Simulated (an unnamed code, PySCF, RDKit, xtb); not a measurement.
# C2H8MgSi: from the formula to a structure, part 2 of 2

Given the formula C2H8MgSi and nothing else, which arrangement of the atoms is the most stable in the gas at 200 K, and what are its properties?

xtb, the unnamed code and PySCF; isolated molecules.

**11. c735a at MP2/def2-TZVPP**

File input.yaml:

```yaml
crystal:
  periodic: [false, false, false]
  atoms:
    - symbol: C
      position_ang: [-1.466584, 1.414723, -0.861517]
    - symbol: C
      position_ang: [-0.207610, -0.602613, 1.085822]
    - symbol: Mg
      position_ang: [2.205001, 2.034800, -0.167661]
    - symbol: Si
      position_ang: [0.135286, 0.479382, -0.440520]
    - symbol: H
      position_ang: [-1.364903, 1.992223, -1.793542]
    - symbol: H
      position_ang: [-1.739161, 2.117431, -0.058249]
    - symbol: H
      position_ang: [-2.303518, 0.709277, -0.991269]
    - symbol: H
      position_ang: [0.377940, -0.474237, -1.585353]
    - symbol: H
      position_ang: [-0.428511, 0.016224, 1.969890]
    - symbol: H
      position_ang: [0.654438, -1.242693, 1.330119]
    - symbol: H
      position_ang: [-1.075256, -1.258653, 0.907691]
    - symbol: H
      position_ang: [3.568319, 3.056532, 0.008969]
basis:
  gaussian: {orbitals: def2-TZVPP}
correlation: {method: mp2, frozen_orbitals: {Mg: 1, Si: 5, C: 1, H: 0}}
```

Launch:

```bash
dft run input.yaml --threads 2 --pin off --max-ram 4350MiB --events-out events.jsonl --progress --plain --runs-dir runs
```

What it wrote, shortened:

```text
Warning: RAYON_NUM_THREADS=2 ignored (pool sized by the plan → 2); use --threads N
Functional definition: HF
  name "HF"
[...]
1487 factors; integrals over basis functions are off by at most 1.6e-3 eV
[...]
mean field -15482.32447168 eV, -568.9649300377 hartree, gradient 1.3e-6 eV, S^2 0.000000; 0 other end points of the search recorded, 0 dependent functions left out
8 core orbitals not correlated: weight in the atoms' cores, before any rotation towards them, 1.000 or more for the frozen orbitals, at most 0.000 for the correlated occupied ones
reference -15482.32447168 eV, -568.9649300377 hartree; 15, 15 occupied and 225, 225 virtual orbitals, 1487 factors
second order -18.82097448 eV of doubles, -0.00000000 eV of singles
Total energy: -15501.14544615 eV, -569.6565880924 hartree
```

It took 7.8 s on 2 threads of Arm Neoverse V1, shared host; peak memory 0.57 GiB.

**12. c484b at CCSD(T)/def2-SVP**

File input.yaml:

```yaml
crystal:
  periodic: [false, false, false]
  atoms:
    - symbol: C
      position_ang: [2.050108, 0.884965, 0.321256]
    - symbol: C
      position_ang: [0.060687, -1.528682, 0.799903]
    - symbol: Mg
      position_ang: [-1.574463, -2.257225, 1.892399]
    - symbol: Si
      position_ang: [0.581508, 0.193402, 1.278233]
    - symbol: H
      position_ang: [1.827438, 0.922333, -0.756795]
    - symbol: H
      position_ang: [2.938224, 0.248698, 0.461194]
    - symbol: H
      position_ang: [2.302349, 1.903803, 0.654736]
    - symbol: H
      position_ang: [0.916703, 0.225710, 2.745606]
    - symbol: H
      position_ang: [-0.580758, 1.134354, 1.104375]
    - symbol: H
      position_ang: [0.914773, -2.219131, 0.935814]
    - symbol: H
      position_ang: [-0.194330, -1.546958, -0.276782]
    - symbol: H
      position_ang: [-2.900346, -2.892440, 2.754114]
basis:
  gaussian: {orbitals: def2-SVP}
correlation: {method: ccsd_t, frozen_orbitals: {Mg: 1, Si: 5, C: 1, H: 0}}
magnetization: {spin_polarized: false}
```

Launch:

```bash
dft run input.yaml --threads 2 --pin off --max-ram 4350MiB --events-out events.jsonl --progress --plain --runs-dir runs
```

What it wrote, shortened:

```text
Warning: RAYON_NUM_THREADS=2 ignored (pool sized by the plan → 2); use --threads N
Functional definition: HF
  name "HF"
[...]
1022 factors; integrals over basis functions are off by at most 1.2e-3 eV
[...]
mean field -15475.15765781 eV, -568.7015544861 hartree, gradient 2.1e-6 eV, S^2 0.000000; 0 other end points of the search recorded, 0 dependent functions left out
8 core orbitals not correlated: weight in the atoms' cores, before any rotation towards them, 1.000 or more for the frozen orbitals, at most 0.000 for the correlated occupied ones
reference -15475.15765781 eV, -568.7015544861 hartree; 15, 15 occupied and 81, 81 virtual orbitals, 1022 factors
second order -11.93946908 eV of doubles, -0.00000000 eV of singles
cycle   1  -13.00700748 eV  change    -1.1e0 eV  update   8.2e-2
[...]
cycle   9  -13.48257096 eV  change    5.2e-6 eV  update   1.5e-5
perturbative correction -0.37996296 eV, -0.0139633813 hartree
Total energy: -15489.02019173 eV, -569.2109932112 hartree
```

It took 11 s on 2 threads of Arm Neoverse V1, shared host.

**13. The ranking**

Energies in kcal/mol from c484b; G adds the thermal terms to the CCSD(T)/def2-SVP + MP2/def2-TZVPP - MP2/def2-SVP energy.

```csv
label,SMILES,spin,PBE0-D3(BJ)/def2-SVP,HF/def2-SVP,MP2/def2-SVP,CCSD(T)/def2-SVP + MP2/def2-TZVPP - MP2/def2-SVP,G,share at equilibrium,T1
c484b,C[SiH2][CH2][MgH],singlet,0.0,0.0,0.0,0.0,0.0,60.1 %,0.009
c484ar,C[SiH2][CH2][MgH],singlet,0.3,0.5,0.4,0.5,0.2,39.6 %,0.009
c735a,C[SiH](C)[MgH],singlet,-3.2,-1.3,0.4,0.3,2.2,0.2 %,0.009
c464a,CC[SiH2][MgH],singlet,4.7,6.1,7.7,9.7,11.3,< 0.1 %,0.009
```

Lowest found: c484b, `C[SiH2][CH2][MgH]`, a singlet of point group Cs. Bond lengths: C2–Mg3 2.097 Å, C1–Si4 1.884 Å, C2–Si4 1.862 Å, C1–H5 1.101 Å, C1–H6 1.101 Å, C1–H7 1.101 Å, Si4–H8 1.506 Å, Si4–H9 1.505 Å, C2–H10 1.107 Å, C2–H11 1.107 Å, Mg3–H12 1.704 Å. Some angles: Mg3–C2–Si4 113.9°, C1–Si4–C2 115.3°, C2–Mg3–H12 178.3°, Mg3–C2–H10 108.7°, Mg3–C2–H11 108.7°, Si4–C2–H10 109.2°, Si4–C2–H11 109.3°, C1–Si4–H8 108.3°, C1–Si4–H9 108.3°, C2–Si4–H8 109.4°.

```xyz
12

C     2.0501    0.8850    0.3213
C     0.0607   -1.5287    0.7999
Mg   -1.5745   -2.2572    1.8924
Si    0.5815    0.1934    1.2782
H     1.8274    0.9223   -0.7568
H     2.9382    0.2487    0.4612
H     2.3023    1.9038    0.6547
H     0.9167    0.2257    2.7456
H    -0.5808    1.1344    1.1044
H     0.9148   -2.2191    0.9358
H    -0.1943   -1.5470   -0.2768
H    -2.9003   -2.8924    2.7541
```

**14. Density, orbitals and dipole (PBE0/def2-TZVPD)**

File input.yaml:

```yaml
basis:
  gaussian: {orbitals: def2-TZVPD}
crystal:
  periodic: [false, false, false]
  atoms:
    - {symbol: C, position_ang: [2.050108, 0.884965, 0.321256]}
    - {symbol: C, position_ang: [0.060687, -1.528682, 0.799903]}
    - {symbol: Mg, position_ang: [-1.574463, -2.257225, 1.892399]}
    - {symbol: Si, position_ang: [0.581508, 0.193402, 1.278233]}
    - {symbol: H, position_ang: [1.827438, 0.922333, -0.756795]}
    - {symbol: H, position_ang: [2.938224, 0.248698, 0.461194]}
    - {symbol: H, position_ang: [2.302349, 1.903803, 0.654736]}
    - {symbol: H, position_ang: [0.916703, 0.225710, 2.745606]}
    - {symbol: H, position_ang: [-0.580758, 1.134354, 1.104375]}
    - {symbol: H, position_ang: [0.914773, -2.219131, 0.935814]}
    - {symbol: H, position_ang: [-0.194330, -1.546958, -0.276782]}
    - {symbol: H, position_ang: [-2.900346, -2.892440, 2.754114]}
hamiltonian: {xc: {name: PBE0}}
output: {forces: true, orbitals: {seedname: orbitals}}
```

Launch:

```bash
dft run input.yaml --threads 2 --pin off --max-ram 4350MiB --events-out events.jsonl --progress --plain --runs-dir runs
```

What it wrote, shortened:

```text
Warning: RAYON_NUM_THREADS=2 ignored (pool sized by the plan → 2); use --threads N
Functional definition: PBE0
  name "PBE0"
[...]
1360 factors; their error is unknown
[...]
mean field -15518.41513200 eV, -570.2912373415 hartree, gradient 1.3e-5 eV, S^2 0.000000; 0 other end points of the search recorded, 0 dependent functions left out
[...]
reference -15518.41518613 eV, -570.2912393308 hartree; 23, 23 occupied and 201, 201 virtual orbitals, 1360 factors
[...]
Atom 7 at     0.916703     0.225710     2.745606 Å, force    -0.026989    -0.005245    -0.126035 eV/Å
Atom 8 at    -0.580758     1.134354     1.104375 Å, force     0.098803    -0.081670     0.012284 eV/Å
Atom 9 at     0.914773    -2.219131     0.935814 Å, force    -0.224735     0.162598    -0.027893 eV/Å
Atom 10 at    -0.194330    -1.546958    -0.276782 Å, force     0.051405    -0.004632     0.273952 eV/Å
Atom 11 at    -2.900346    -2.892440     2.754114 Å, force    -0.011415    -0.004337     0.007973 eV/Å
Dipole moment:     0.105464    -0.159048    -0.184602 e Å
```

It took 9.3 s on 2 threads of Arm Neoverse V1, shared host; peak memory 0.61 GiB.

**15. Frequencies after a tight-binding relaxation (GFN2-xTB)**

File start.xyz:

```xyz
12
c484b
C      2.050108     0.884965     0.321256
C      0.060687    -1.528682     0.799903
Mg    -1.574463    -2.257225     1.892399
Si     0.581508     0.193402     1.278233
H      1.827438     0.922333    -0.756795
H      2.938224     0.248698     0.461194
H      2.302349     1.903803     0.654736
H      0.916703     0.225710     2.745606
H     -0.580758     1.134354     1.104375
H      0.914773    -2.219131     0.935814
H     -0.194330    -1.546958    -0.276782
H     -2.900346    -2.892440     2.754114
```

Launch:

```bash
xtb start.xyz --gfn 2 --ohess tight
```

What it wrote, shortened:

```text
[...]
         ::                     SUMMARY                     ::
         :::::::::::::::::::::::::::::::::::::::::::::::::::::
         :: total energy             -10.577338661540 Eh    ::
         :: gradient norm              0.000312375091 Eh/a0 ::
         :: HOMO-LUMO gap              2.840667191089 eV    ::
         ::.................................................::
         :: SCC energy               -10.709283245746 Eh    ::
         :: -> isotropic ES            0.042504100934 Eh    ::
         :: -> anisotropic ES          0.010148298132 Eh    ::
         :: -> anisotropic XC          0.004127703201 Eh    ::
         :: -> dispersion             -0.006983418504 Eh    ::
         :: repulsion energy           0.131944584206 Eh    ::
         :: add. restraining           0.000000000000 Eh    ::
         :: total charge              -0.000000000000 e     ::
         :::::::::::::::::::::::::::::::::::::::::::::::::::::
[...]
          | TOTAL ENERGY              -10.577338661479 Eh   |
          | TOTAL ENTHALPY            -10.488101411971 Eh   |
          | TOTAL FREE ENERGY         -10.530822441719 Eh   |
          | GRADIENT NORM               0.000311973896 Eh/α |
[...]
```

**16. Electronic excitations (TD-B3LYP/def2-SVPD)**

An in-house driver calls PySCF's response routines at TD-B3LYP/def2-SVPD; it has no typed input.

What it wrote:

```text
coarse grid: 10384 points
cycle   1  E = -570.2587967276  dE = -8.783e-02  |g| = 5.626e-01  |ddm| = 3.975e+00
cycle   2  E = -570.1591132015  dE =  9.968e-02  |g| = 7.857e-01  |ddm| = 1.841e+00
cycle   3  E = -570.3465565079  dE = -1.874e-01  |g| = 8.319e-02  |ddm| = 1.207e+00
cycle   4  E = -570.3488691309  dE = -2.313e-03  |g| = 3.317e-02  |ddm| = 1.746e-01
cycle   5  E = -570.3491541346  dE = -2.850e-04  |g| = 8.040e-03  |ddm| = 4.344e-02
cycle   6  E = -570.3491764626  dE = -2.233e-05  |g| = 9.263e-04  |ddm| = 1.450e-02
cycle   7  E = -570.3491767376  dE = -2.750e-07  |g| = 2.677e-04  |ddm| = 2.180e-03
final grid: 88848 points
cycle   8  E = -570.4187899603  dE = -1.669e-05  |g| = 3.457e-03  |ddm| = 4.712e-02
cycle   9  E = -570.4187870934  dE =  2.867e-06  |g| = 4.702e-03  |ddm| = 8.969e-03
cycle  10  E = -570.4187931446  dE = -6.051e-06  |g| = 3.370e-04  |ddm| = 5.410e-03
cycle  11  E = -570.4187931756  dE = -3.092e-08  |g| = 1.416e-04  |ddm| = 5.575e-04
cycle  12  E = -570.4187931809  dE = -5.382e-09  |g| = 2.767e-05  |ddm| = 2.125e-04
cycle  13  E = -570.4187931812  dE = -2.831e-10  |g| = 3.884e-06  |ddm| = 5.174e-05
converged SCF energy = -570.4187931812

Static polarisability (au): isotropic 85.555, principal 71.085 76.385 109.195

Singlet excitations
state   eV       nm        f      main configurations
  1   5.0211    246.9   0.01698   H->L 0.85, H->L+2 0.14
  2   5.0305    246.5   0.00136   H->L+1 0.99
  3   5.4627    227.0   0.26110   H->L+2 0.80, H->L 0.13
  4   6.5164    190.3   0.04944   H->L+3 0.81, H-1->L+2 0.13
  5   6.5305    189.9   0.13877   H-1->L 0.80, H-1->L+2 0.09, H->L+3 0.08
  6   6.5588    189.0   0.15138   H-1->L+1 0.98
  7   6.7409    183.9   0.06189   H-1->L+2 0.42, H->L+4 0.40, H-1->L 0.10
  8   6.8538    180.9   0.01606   H-2->L+2 0.73, H-2->L 0.17

Triplet excitations (Tamm-Dancoff, eV): 4.5415 4.8043 4.8370
```

The roots found:

```csv
excited state,energy (eV),strength
1,5.021,0.0170
2,5.030,0.0014
3,5.463,0.2611
4,6.516,0.0494
5,6.530,0.1388
6,6.559,0.1514
7,6.741,0.0619
8,6.854,0.0161
```

**17. NMR shieldings (GIAO PBE0/pcSseg-1)**

An in-house driver calls PySCF's response routines at GIAO PBE0/pcSseg-1; it has no typed input.

What it wrote:

```text
coarse grid: 10384 points
cycle   1  E = -570.1219409030  dE = -7.976e-02  |g| = 5.107e-01  |ddm| = 3.036e+00
cycle   2  E = -570.0723534356  dE =  4.959e-02  |g| = 6.471e-01  |ddm| = 1.074e+00
cycle   3  E = -570.1927288941  dE = -1.204e-01  |g| = 5.797e-02  |ddm| = 6.987e-01
cycle   4  E = -570.1937299864  dE = -1.001e-03  |g| = 2.483e-02  |ddm| = 8.881e-02
cycle   5  E = -570.1938855672  dE = -1.556e-04  |g| = 5.382e-03  |ddm| = 2.528e-02
cycle   6  E = -570.1938944324  dE = -8.865e-06  |g| = 6.011e-04  |ddm| = 6.302e-03
final grid: 88848 points
cycle   7  E = -570.2185812369  dE = -1.204e-05  |g| = 5.993e-03  |ddm| = 1.299e-02
cycle   8  E = -570.2185758506  dE =  5.386e-06  |g| = 7.344e-03  |ddm| = 1.090e-02
cycle   9  E = -570.2185899317  dE = -1.408e-05  |g| = 5.285e-04  |ddm| = 6.509e-03
cycle  10  E = -570.2185899916  dE = -5.994e-08  |g| = 1.872e-04  |ddm| = 6.323e-04
cycle  11  E = -570.2185900008  dE = -9.200e-09  |g| = 2.934e-05  |ddm| = 1.731e-04
cycle  12  E = -570.2185900010  dE = -1.996e-10  |g| = 3.859e-06  |ddm| = 2.978e-05
converged SCF energy = -570.2185900010

GIAO shielding tensors (ppm)
atom      isotropic    diamagn.    paramagn.     s11        s22        s33       span
  0 C      184.512     253.118     -68.606    177.637    182.358    193.541     15.904
  1 C      199.724     256.793     -57.069    194.838    200.059    204.274      9.436
  2 Mg     429.696     710.585    -280.889    287.754    295.121    706.214    418.460
  3 Si     391.987     879.570    -487.583    340.486    395.020    440.454     99.968
  4 H       31.102      31.620      -0.518     27.149     28.937     37.221     10.072
  5 H       31.102      29.401       1.701     27.149     28.937     37.221     10.072
  6 H       31.088      28.939       2.149     26.629     27.849     38.785     12.156
  7 H       27.056      28.884      -1.828     23.013     26.392     31.764      8.750
  8 H       27.056      29.446      -2.390     23.016     26.389     31.764      8.748
  9 H       32.408      31.182       1.226     27.447     30.076     39.702     12.255
 10 H       32.407      32.834      -0.427     27.447     30.071     39.703     12.256
 11 H       26.444      26.685      -0.241     23.426     23.572     32.333      8.907
```

Isotropic shieldings, averaged over atoms that the bond graph makes equivalent (absolute, not shifts):

```csv
atoms,shielding (ppm)
C1,184.5
C2,199.7
Mg3,429.7
Si4,392.0
"H5, H6, H7",31.10
"H8, H9",27.06
"H10, H11",32.41
H12,26.44
```

**18. The cation at the same geometry (PBE0/def2-TZVPD)**

File input.yaml:

```yaml
crystal:
  periodic: [false, false, false]
  atoms:
    - symbol: C
      position_ang: [2.050108, 0.884965, 0.321256]
    - symbol: C
      position_ang: [0.060687, -1.528682, 0.799903]
    - symbol: Mg
      position_ang: [-1.574463, -2.257225, 1.892399]
    - symbol: Si
      position_ang: [0.581508, 0.193402, 1.278233]
    - symbol: H
      position_ang: [1.827438, 0.922333, -0.756795]
    - symbol: H
      position_ang: [2.938224, 0.248698, 0.461194]
    - symbol: H
      position_ang: [2.302349, 1.903803, 0.654736]
    - symbol: H
      position_ang: [0.916703, 0.225710, 2.745606]
    - symbol: H
      position_ang: [-0.580758, 1.134354, 1.104375]
    - symbol: H
      position_ang: [0.914773, -2.219131, 0.935814]
    - symbol: H
      position_ang: [-0.194330, -1.546958, -0.276782]
    - symbol: H
      position_ang: [-2.900346, -2.892440, 2.754114]
basis:
  gaussian: {orbitals: def2-TZVPD}
total_charge: 1
hamiltonian: {xc: pbe0}
magnetization: {spin_polarized: true, initial_magnetization: 1}
```

Launch:

```bash
dft run input.yaml --threads 2 --pin off --max-ram 4350MiB --events-out events.jsonl --progress --plain --runs-dir runs
```

What it wrote, shortened:

```text
Warning: RAYON_NUM_THREADS=2 ignored (pool sized by the plan → 2); use --threads N
Functional definition: PBE0
  name "PBE0"
[...]
1360 factors; their error is unknown
[...]
mean field -15509.76830910 eV, -569.9734724610 hartree, gradient 4.0e-5 eV, S^2 0.771313; 0 other end points of the search recorded, 0 dependent functions left out
reference -15509.76836178 eV, -569.9734743970 hartree; 23, 22 occupied and 201, 202 virtual orbitals, 1360 factors
Total energy: -15509.76836178 eV, -569.9734743970 hartree
```

Wall time 15 s (2 threads of Arm Neoverse V1, shared host); peak memory 0.73 GiB.

Difference from the parent: 8.65 eV.

**19. The anion at the same geometry (PBE0/def2-TZVPD)**

File input.yaml:

```yaml
crystal:
  periodic: [false, false, false]
  atoms:
    - {symbol: C, position_ang: [2.050108, 0.884965, 0.321256]}
    - {symbol: C, position_ang: [0.060687, -1.528682, 0.799903]}
    - {symbol: Mg, position_ang: [-1.574463, -2.257225, 1.892399]}
    - {symbol: Si, position_ang: [0.581508, 0.193402, 1.278233]}
    - {symbol: H, position_ang: [1.827438, 0.922333, -0.756795]}
    - {symbol: H, position_ang: [2.938224, 0.248698, 0.461194]}
    - {symbol: H, position_ang: [2.302349, 1.903803, 0.654736]}
    - {symbol: H, position_ang: [0.916703, 0.225710, 2.745606]}
    - {symbol: H, position_ang: [-0.580758, 1.134354, 1.104375]}
    - {symbol: H, position_ang: [0.914773, -2.219131, 0.935814]}
    - {symbol: H, position_ang: [-0.194330, -1.546958, -0.276782]}
    - {symbol: H, position_ang: [-2.900346, -2.892440, 2.754114]}
basis:
  gaussian:
    orbitals: def2-TZVPD
total_charge: -1
magnetization:
  spin_polarized: true
  initial_magnetization: 1
hamiltonian:
  xc: {name: PBE0}
scf:
  lower_state_search: "off"
```

Launch:

```bash
dft run input.yaml --threads 2 --pin off --max-ram 4350MiB --events-out events.jsonl --progress --plain --runs-dir runs
```

What it wrote, shortened:

```text
Warning: RAYON_NUM_THREADS=2 ignored (pool sized by the plan → 2); use --threads N
Functional definition: PBE0
  name "PBE0"
[...]
1360 factors; their error is unknown
[...]
mean field -15518.02495857 eV, -570.2768987322 hartree, gradient 2.6e-6 eV, S^2 0.751544; 0 other end points of the search recorded, 0 dependent functions left out
reference -15518.02501275 eV, -570.2769007233 hartree; 24, 23 occupied and 200, 201 virtual orbitals, 1360 factors
Total energy: -15518.02501275 eV, -570.2769007233 hartree
Checks for a lower state left out: stability, starts, cluster_reference, orbital_swaps, neighbouring_geometries, increment
```

Run time: 15 s. Hardware: 2 threads of Arm Neoverse V1, shared host; peak memory 0.72 GiB.

Parent less the species with the added electron: -0.39 eV. The extra electron isn't bound at this geometry, so the number measures the basis, not the molecule.

**20. The triplet at the same geometry (PBE0/def2-TZVPD)**

input.yaml, as its differences from that of step 19:

```diff
@@ -16,11 +16,4 @@
 basis:
-  gaussian:
-    orbitals: def2-TZVPD
-total_charge: -1
-magnetization:
-  spin_polarized: true
-  initial_magnetization: 1
-hamiltonian:
-  xc: {name: PBE0}
-scf:
-  lower_state_search: "off"
+  gaussian: {orbitals: def2-TZVPD}
+magnetization: {spin_polarized: true, initial_magnetization: 2}
+hamiltonian: {xc: {name: PBE0}}
```

Launch:

```bash
dft run input.yaml --threads 2 --pin off --max-ram 4350MiB --events-out events.jsonl --progress --plain --runs-dir runs
```

What it wrote, shortened:

```text
Warning: RAYON_NUM_THREADS=2 ignored (pool sized by the plan → 2); use --threads N
Functional definition: PBE0
  name "PBE0"
[...]
1360 factors; their error is unknown
[...]
mean field -15513.99359229 eV, -570.1287487542 hartree, gradient 1.4e-5 eV, S^2 2.008655; 8 other end points of the search recorded, 0 dependent functions left out
reference -15513.99365603 eV, -570.1287510966 hartree; 24, 22 occupied and 200, 202 virtual orbitals, 1360 factors
Total energy: -15513.99365603 eV, -570.1287510966 hartree
```

Run time: 35 s. Hardware: 2 threads of Arm Neoverse V1, shared host; peak memory 0.81 GiB.

It lies 4.42 eV above the singlet.

**21. Summary of results**

The summary covers parts 1 to 2.

| quantity | value |
| --- | --- |
| lowest structure found | C[SiH2][CH2][MgH], singlet, Cs |
| next finalist | C[SiH2][CH2][MgH], singlet, 0.2 kcal/mol higher in G |
| share at equilibrium, among the finalists | 60.1 % |
| funnel | 30 starts, 27 minima at GFN2-xTB, 14 screening runs, 1 rescued, 5 relaxed, 4 ranked |
| harmonic wavenumbers, lowest and highest (PBE0-D3(BJ)/def2-SVP) | 55 and 3162 cm⁻¹ |
| rotational constants, same geometry | 0.5487, 0.05622, 0.05295 cm⁻¹ |
| dipole moment (PBE0/def2-TZVPD) | 1.28 D |
| HOMO energy (PBE0/def2-TZVPD) | -6.85 eV |
| LUMO energy (PBE0/def2-TZVPD) | -0.54 eV |
| HOMO–LUMO gap (PBE0/def2-TZVPD) | 6.31 eV |
| lowest excitation (TD-B3LYP/def2-SVPD) | 5.02 eV (f = 0.017) |
| strongest of the states computed, same level | 5.46 eV (f = 0.261) |
| lowest triplet excitation, same level, Tamm-Dancoff | 4.54 eV |
| vertical ionisation energy | 8.65 eV |
| vertical electron affinity | -0.39 eV (unbound: the value depends on the basis) |
| vertical triplet less singlet | +4.42 eV |

**Reading.** The search ends on `C[SiH2][CH2][MgH]`. The next finalist is drawn with the same bonds, or is the same ion pair with the metal elsewhere. At 0.2 kcal/mol the two aren't resolved. MP2/def2-SVP already puts its bonding pattern lowest among the structures in one piece; PBE0-D3(BJ)/def2-SVP and HF/def2-SVP favour the singlet C[SiH](C)[MgH]. One minimum inside the window was never screened. Lowest found is not proven lowest: the search is finite, and each finalist counts with one conformer. Patterns outside the rules of the enumeration were met only by chance. Bonds to the alkali or alkaline-earth atom are largely ionic, and its place along soft bends is ill-defined.
